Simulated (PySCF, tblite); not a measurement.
# C₄H₈BNO₂: geometry, infrared bands and NMR shifts

Aim: predict the infrared bands and NMR shifts of C₄H₈BNO₂ (`CCO[B@-]1(O)CC#[N+]1`).

Programs: tblite 0.8.0 and PySCF 2.14.0, with density-fitted response routines of our own. Each step states its level of theory. These are calculated values for one molecule in the gas phase, unless marked as measured. Atoms count from 0, in the outputs and in this text.

## Step 1: Starting geometry

16 atoms, charge 0, multiplicity 1; geometry from: force field or distance geometry start.

Bonds of the start (Å): C0–C1 1.53, C1–O2 1.41, O2–B3 1.51, B3–O4 1.46, B3–C5 1.64, C5–C6 1.42, C6–N7 1.14, N7–B3 1.52, C0–H8 1.11, C0–H9 1.11, C0–H10 1.10, C1–H11 1.12, C1–H12 1.12, O4–H13 1.00, C5–H14 1.11, C5–H15 1.11.

## Step 2: Optimising the geometry with GFN2-xTB

What the job is given:

```
{"job": {"kind": "relax", "xc": "GFN2-xTB", "basis": "xTB"}, "charge": 0, "multiplicity": 1}
C      0.489000    -0.059000    -1.777500
C     -0.523700    -0.151400    -0.640700
O     -1.572600    -1.022700    -0.989300
B     -2.858600    -0.264200    -1.239300
O     -2.748200     0.738400    -2.300900
C     -3.563500     0.298100     0.125200
C     -4.357300    -0.701400    -0.499900
N     -4.017700    -1.217400    -1.463500
H      0.845100    -1.072000    -2.056100
H      0.000800     0.417800    -2.655400
H      1.346500     0.558500    -1.465400
H     -0.002100    -0.605900     0.244100
H     -0.831700     0.873300    -0.308800
H     -2.538900     0.228300    -3.135500
H     -3.109200    -0.034200     1.084200
H     -4.002500     1.315300     0.061400
```

Started as:

```sh
$ OMP_NUM_THREADS=1 python probes_run.py task.json out
```

One launch serves the whole session: the jobs run in the order shown.

Log:

```text
step      E/eV     max force
  0    -676.15253    8.360
  1    -676.35109    8.827
  2    -677.08669    3.754
  3    -677.29227    4.577
  4    -677.42594    1.412
  5    -677.51978    1.628
  6    -677.59287    2.152
  7    -677.72469    3.022
  8    -677.86369    2.035
  9    -677.99721    2.711
 10    -678.12277    1.476
 11    -678.27203    1.773
 12    -678.35629    0.882
 13    -678.45477    1.445
 14    -678.56787    1.843
 15    -678.63436    1.438
 16    -678.72262    1.068
 17    -678.81003    0.927
 18    -678.90132    0.724
 19    -678.96552    0.919
 20    -678.93997    3.663
 21    -679.02707    0.476
 22    -679.04994    0.484
 23    -679.10940    0.434
 24    -679.12332    0.295
 25    -679.15046    0.295
 26    -679.16702    0.382
 27    -679.17754    0.243
 28    -679.18699    0.280
 29    -679.19347    0.201
 30    -679.20175    0.210
 31    -679.20861    0.231
 32    -679.22047    0.301
 33    -679.22781    0.266
 34    -679.23301    0.178
 35    -679.23789    0.231
 36    -679.24552    0.249
 37    -679.25703    0.339
 38    -679.27043    0.375
 39    -679.28490    0.358
 40    -679.30204    0.351
 41    -679.32533    0.378
 42    -679.34394    0.335
 43    -679.36626    0.323
 44    -679.38162    0.319
 45    -679.39613    0.238
 46    -679.40658    0.229
 47    -679.41965    0.261
 48    -679.43075    0.261
 49    -679.44186    0.226
 50    -679.45117    0.260
 51    -679.45759    0.350
 52    -679.46445    0.261
 53    -679.46962    0.194
 54    -679.47576    0.231
 55    -679.47982    0.225
 56    -679.48451    0.173
 57    -679.48854    0.147
 58    -679.49150    0.165
 59    -679.49606    0.194
 60    -679.50163    0.189
 61    -679.50899    0.211
 62    -679.51746    0.272
 63    -679.52519    0.337
 64    -679.53108    0.232
 65    -679.53562    0.206
 66    -679.53967    0.211
 67    -679.54537    0.177
 68    -679.54999    0.126
 69    -679.55234    0.108
 70    -679.55321    0.091
 71    -679.55386    0.070
 72    -679.55460    0.066
 73    -679.55538    0.082
 74    -679.55599    0.086
 75    -679.55658    0.091
 76    -679.55715    0.066
 77    -679.55761    0.038
 78    -679.55785    0.042
 79    -679.55797    0.040
 80    -679.55808    0.024
 81    -679.55819    0.027
 82    -679.55826    0.036
 83    -679.55832    0.032
 84    -679.55838    0.017
 85    -679.55846    0.021
 86    -679.55854    0.046
 87    -679.55862    0.052
 88    -679.55871    0.048
 89    -679.55884    0.032
 90    -679.55898    0.026
 91    -679.55912    0.038
 92    -679.55925    0.042
 93    -679.55944    0.053
 94    -679.55976    0.045
 95    -679.56031    0.069
 96    -679.56111    0.126
 97    -679.56221    0.139
 98    -679.56348    0.229
 99    -679.56484    0.099
100    -679.56602    0.218
101    -679.56727    0.111
102    -679.56822    0.112
103    -679.56915    0.078
104    -679.57000    0.082
105    -679.57151    0.108
106    -679.57268    0.183
107    -679.57446    0.107
108    -679.57642    0.194
109    -679.57850    0.114
110    -679.57905    0.244
111    -679.58162    0.101
112    -679.58310    0.095
113    -679.58749    0.126
114    -679.58849    0.208
115    -679.58974    0.140
116    -679.59012    0.199
117    -679.59096    0.092
118    -679.59212    0.078
119    -679.59353    0.153
120    -679.59493    0.097
121    -679.59570    0.088
122    -679.59706    0.094
123    -679.59827    0.078
124    -679.59998    0.146
125    -679.60144    0.119
126    -679.60325    0.126
127    -679.60584    0.126
128    -679.60917    0.176
129    -679.61243    0.202
130    -679.61509    0.289
131    -679.61984    0.240
132    -679.62296    0.273
133    -679.62706    0.163
134    -679.63001    0.220
135    -679.63294    0.151
136    -679.63501    0.166
137    -679.63772    0.139
138    -679.64023    0.101
139    -679.64116    0.248
140    -679.63792    0.294
141    -679.64226    0.040
142    -679.64256    0.095
143    -679.64296    0.114
144    -679.64365    0.068
145    -679.64402    0.067
146    -679.64441    0.068
147    -679.64461    0.049
148    -679.64470    0.026
149    -679.64475    0.024
150    -679.64479    0.022
151    -679.64484    0.024
152    -679.64492    0.030
153    -679.64505    0.030
154    -679.64526    0.029
155    -679.64554    0.033
156    -679.64584    0.037
157    -679.64608    0.037
158    -679.64626    0.039
159    -679.64638    0.023
160    -679.64645    0.023
161    -679.64651    0.023
162    -679.64659    0.023
163    -679.64667    0.023
164    -679.64675    0.021
165    -679.64683    0.025
166    -679.64690    0.028
167    -679.64697    0.033
168    -679.64705    0.042
169    -679.64714    0.032
170    -679.64727    0.032
171    -679.64744    0.046
172    -679.64766    0.042
173    -679.64789    0.051
174    -679.64811    0.056
175    -679.64831    0.043
176    -679.64856    0.083
177    -679.64889    0.064
178    -679.64928    0.088
179    -679.64968    0.079
180    -679.65026    0.109
181    -679.65096    0.191
182    -679.65073    0.206
183    -679.65208    0.250
184    -679.65235    0.130
185    -679.65321    0.091
186    -679.65391    0.250
187    -679.65500    0.119
188    -679.65738    0.072
189    -679.65799    0.428
190    -679.65885    0.152
191    -679.65927    0.085
192    -679.65950    0.144
193    -679.65979    0.113
194    -679.66008    0.045
195    -679.66026    0.037
196    -679.66043    0.062
197    -679.66060    0.071
198    -679.66082    0.115
199    -679.66108    0.078
200    -679.66135    0.137
201    -679.66163    0.037
202    -679.66191    0.056
203    -679.66214    0.037
204    -679.66234    0.028
205    -679.66245    0.059
206    -679.66256    0.043
207    -679.66263    0.068
208    -679.66272    0.016
209    -679.66277    0.025
210    -679.66282    0.016
211    -679.66285    0.013
212    -679.66286    0.009
```

The steps of the relaxation: (not every step is listed)

```csv
step,energy from step 0 (eV),largest force (eV/Å)
0,0.0000,8.3604
1,-0.1986,8.8267
2,-0.9342,3.7536
3,-1.1397,4.5769
4,-1.2734,1.4121
5,-1.3673,1.6285
6,-1.4403,2.1515
7,-1.5722,3.0220
8,-1.7112,2.0351
27,-3.0250,0.2429
46,-3.2541,0.2285
65,-3.3831,0.2059
84,-3.4059,0.0173
103,-3.4166,0.0777
122,-3.4445,0.0938
141,-3.4897,0.0399
160,-3.4939,0.0228
179,-3.4972,0.0786
198,-3.5083,0.1151
207,-3.5101,0.0682
208,-3.5102,0.0164
209,-3.5102,0.0255
210,-3.5103,0.0159
211,-3.5103,0.0132
212,-3.5103,0.0088
```

Distances of close pairs at the start and the end, largest changes first:

| bond | before (Å) | after (Å) | change (Å) |
| --- | --- | --- | --- |
| B3–N7 | 1.517 | 3.450 | +1.933 |
| B3–C6 | 1.727 | 2.483 | +0.756 |
| O2–B3 | 1.514 | 1.349 | -0.165 |
| B3–O4 | 1.464 | 1.350 | -0.114 |
| O4–H13 | 1.000 | 0.958 | -0.042 |
| C1–H11 | 1.123 | 1.094 | -0.029 |
| C0–H9 | 1.112 | 1.088 | -0.024 |
| B3–C5 | 1.636 | 1.613 | -0.023 |

The final coordinates are the input of the step that follows.

## Step 3: Harmonic vibrations with GFN2-xTB

What the job is given:

```
{"job": {"kind": "ir", "xc": "GFN2-xTB", "basis": "xTB"}, "charge": 0, "multiplicity": 1}
C      0.299335    -0.603053    -1.889638
C     -0.073352     0.189450    -0.641197
O     -1.410345    -0.057696    -0.249911
B     -2.498092     0.523013    -0.796373
O     -2.502153     1.484601    -1.743950
C     -3.928664     0.009925    -0.257205
C     -4.306719    -1.168028    -0.984592
N     -4.593273    -2.105314    -1.575191
H      0.157104    -1.664708    -1.706173
H     -0.329947    -0.316847    -2.729808
H      1.340094    -0.422994    -2.146461
H      0.550111    -0.122172     0.202323
H      0.084902     1.264804    -0.808027
H     -1.653540     1.770711    -2.084198
H     -3.880608    -0.246292     0.801898
H     -4.699436     0.766349    -0.408983
```

Log:

```text
mode    cm-1     km/mol
  1      27.0      2.73
  2      56.6      2.39
  3      80.0      0.90
  4     146.3      1.40
  5     167.9      1.54
  6     236.6      3.08
  7     283.7      4.53
  8     378.7      3.42
  9     391.4     11.28
 10     413.6      5.91
 11     502.7     16.40
 12     564.0    113.15
 13     612.8    114.94
 14     737.2     16.94
 15     805.2      6.07
 16     837.0      1.04
 17     896.7     42.46
 18     959.2    102.32
 19    1005.4     14.40
 20    1068.0     41.47
 21    1083.0      5.58
 22    1103.8     27.86
 23    1152.6      0.20
 24    1191.1     29.46
 25    1217.7    392.51
 26    1251.9     27.11
 27    1285.2    475.12
 28    1335.9     83.40
 29    1403.7      8.29
 30    1405.9      7.84
 31    1476.2      3.38
 32    1481.9      0.13
 33    1494.8      3.84
 34    2406.0    279.00
 35    2868.3     64.31
 36    2949.5     25.66
 37    2991.5     11.10
 38    2995.6      8.38
 39    3034.8     26.57
 40    3043.2     28.09
 41    3055.1     13.75
 42    3601.4      8.84
```

The strongest bands and the atoms that carry them (share of the mass-weighted mode):

```csv
cm⁻¹,km/mol,atoms
564,113.2,H13 66 %
613,114.9,"B3 49 %, C6 13 %, O2 11 %, H13 10 %"
959,102.3,"H13 28 %, H10 19 %, O2 14 %, C0 13 %"
1218,392.5,"B3 51 %, C5 13 %, O2 13 %"
1285,475.1,"B3 49 %, H12 17 %, O2 13 %"
1336,83.4,"H11 37 %, H12 26 %, C1 12 %, B3 10 %"
2406,279.0,"C6 60 %, N7 39 %"
2868,64.3,H12 92 %
```

The optimised geometry no longer has the bonds of the starting formula, so what follows describes that rearranged structure.

## Step 4: Shielding tensors: PBE0/pcSseg-1

The job, as its differences from that of step 3:

```diff
@@ -1,2 +1,2 @@
-{"job": {"kind": "ir", "xc": "GFN2-xTB", "basis": "xTB"}, "charge": 0, "multiplicity": 1}
+{"job": {"kind": "nmr", "xc": "PBE0", "basis": "pcSseg-1"}, "charge": 0, "multiplicity": 1}
 C      0.299335    -0.603053    -1.889638
```

Level: GIAO PBE0/pcSseg-1 NMR shielding, non-relativistic, gas phase.

Log:

```text
coarse grid: 13624 points
cycle   1  E = -386.6752911475  dE =  1.076e+00  |g| = 8.947e-01  |ddm| = 3.482e+00
cycle   2  E = -386.4562120353  dE =  2.191e-01  |g| = 1.396e+00  |ddm| = 1.596e+00
cycle   3  E = -386.8150372203  dE = -3.588e-01  |g| = 2.678e-01  |ddm| = 1.046e+00
cycle   4  E = -386.8292737949  dE = -1.424e-02  |g| = 8.190e-02  |ddm| = 2.082e-01
cycle   5  E = -386.8305602465  dE = -1.286e-03  |g| = 1.941e-02  |ddm| = 6.468e-02
cycle   6  E = -386.8306389838  dE = -7.874e-05  |g| = 4.132e-03  |ddm| = 1.477e-02
cycle   7  E = -386.8306421525  dE = -3.169e-06  |g| = 1.507e-03  |ddm| = 3.398e-03
final grid: 132424 points
cycle   8  E = -386.8963999165  dE = -4.198e-05  |g| = 1.206e-02  |ddm| = 2.825e-02
cycle   9  E = -386.8963750166  dE =  2.490e-05  |g| = 1.708e-02  |ddm| = 1.655e-02
cycle  10  E = -386.8964275378  dE = -5.252e-05  |g| = 1.574e-03  |ddm| = 9.875e-03
cycle  11  E = -386.8964280459  dE = -5.080e-07  |g| = 2.879e-04  |ddm| = 1.251e-03
cycle  12  E = -386.8964280575  dE = -1.161e-08  |g| = 1.442e-04  |ddm| = 2.579e-04
cycle  13  E = -386.8964280609  dE = -3.379e-09  |g| = 4.927e-05  |ddm| = 1.036e-04
cycle  14  E = -386.8964280613  dE = -4.062e-10  |g| = 2.317e-05  |ddm| = 4.571e-05
converged SCF energy = -386.8964280613

GIAO shielding tensors (ppm)
atom      isotropic    diamagn.    paramagn.     s11        s22        s33       span
  0 C      167.453     251.672     -84.219    147.882    169.283    185.193     37.311
  1 C      124.612     246.938    -122.326     89.866    117.853    166.117     76.251
  2 O      198.321     400.971    -202.649     85.843    193.752    315.370    229.528
  3 B       75.061     196.730    -121.670     62.637     73.895     88.649     26.013
  4 O      221.176     387.449    -166.273    116.188    236.115    311.225    195.037
  5 C      182.846     252.450     -69.604    175.447    185.039    188.052     12.605
  6 C       64.561     257.948    -193.387    -50.147    -47.819    291.649    341.796
  7 N      -25.816     339.017    -364.833   -198.358   -185.924    306.833    505.190
  8 H       29.977      32.316      -2.339     26.434     28.086     35.410      8.976
  9 H       30.498      32.409      -1.911     26.400     30.580     34.514      8.113
 10 H       30.679      31.080      -0.401     26.793     27.352     37.893     11.099
 11 H       27.454      33.014      -5.560     22.271     27.175     32.916     10.644
 12 H       27.697      34.504      -6.807     23.547     27.454     32.089      8.542
 13 H       27.452      34.530      -7.078     20.645     25.267     36.445     15.800
 14 H       30.105      30.560      -0.456     26.402     28.008     35.904      9.501
 15 H       30.102      23.508       6.594     25.948     28.130     36.228     10.281
```

It took 77 s on 1 thread of Intel Xeon at 2.50GHz, shared host; peak memory 0.75 GiB.

The references, computed at this level on geometries of the same kind, shield at (ppm): 1H TMS 31.72, 13C TMS 186.9, 15N NH3 267.7, 17O H2O 336.1, 11B BF3·OEt2 100.1. Their shielding less the atom's gives the shift. The references are single molecules in the gas phase, so shifts against H2O, NH3, PH3, H3PO4 or CFCl3 are not on the usual liquid scales and can be off by tens of ppm. Each atom is listed at this fixed geometry, with no averaging over motion; a spectrum would average atoms that exchange fast.

```
atoms  σ (ppm)  δ (ppm)
   C6     64.6    122.4
   C1    124.6     62.3
   C0    167.5     19.5
   C5    182.8      4.1
  H13    27.45     4.26
  H11    27.45     4.26
  H12    27.70     4.02
   H8    29.98     1.74
  H15    30.10     1.61
  H14    30.10     1.61
   H9    30.50     1.22
  H10    30.68     1.04
   O2    198.3    137.8
   O4    221.2    114.9
   B3     75.1     25.0
   N7    -25.8    293.5
```

The run also stored atomic charges by several schemes (e):

| atoms | Mulliken | IAO | Hirshfeld | ESP fit |
| --- | --- | --- | --- | --- |
| C0 | -0.31 | -0.43 | -0.12 | -0.35 |
| C1 | 0.00 | -0.05 | 0.02 | 0.31 |
| O2 | -0.49 | -0.40 | -0.17 | -0.56 |
| B3 | 0.66 | 0.53 | 0.26 | 0.85 |
| O4 | -0.40 | -0.53 | -0.24 | -0.73 |
| C5 | -0.39 | -0.47 | -0.12 | -0.67 |
| C6 | 0.00 | 0.16 | 0.08 | 0.51 |
| N7 | -0.26 | -0.28 | -0.25 | -0.54 |

Mayer bond orders: C0–C1 1.06, C1–O2 0.86, O2–B3 1.20, B3–O4 1.24, B3–C5 0.85, C5–C6 1.05, C6–N7 3.05, N7–B3 0.02.


## Step 5: What came out

| quantity | value |
| --- | --- |
| strongest single infrared mode (GFN2-xTB) | 1285 cm⁻¹, 475 km/mol |
| zero-point energy (GFN2-xTB) | 77.2 kcal/mol |
| 13C shifts against TMS (PBE0/pcSseg-1) | 122.4, 62.3, 19.5, 4.1 ppm |
| 1H shifts against TMS (PBE0/pcSseg-1) | 4.26, 4.26, 4.02, 1.74, 1.61, 1.61, 1.22, 1.04 ppm |
| 17O shifts against H2O (PBE0/pcSseg-1) | 137.8, 114.9 ppm |
| 11B shifts against BF3·OEt2 (PBE0/pcSseg-1) | 25.0 ppm |
| 15N shifts against NH3 (PBE0/pcSseg-1) | 293.5 ppm |

Relaxing lowered the energy by 3.510 eV in 212 steps; the close pair that moved most is B3–N7, from 1.517 to 3.450 Å. No mode is imaginary among the 42: a minimum at this level. The strongest single mode, at 1285 cm⁻¹, is spread over several atoms, B3, H12, O2 among them. Unscaled tight-binding wavenumbers are off by several per cent, some by more. Its intensities can rank the bands wrongly. The structure rearranged or came apart on optimisation; the results belong to the end geometry, not to the formula as drawn. Shifts at one fixed geometry are not the observed spectrum, which averages over the motion. At PBE0/pcSseg-1: The largest span, 505 ppm, is at N7, where the paramagnetic term is -365 ppm.
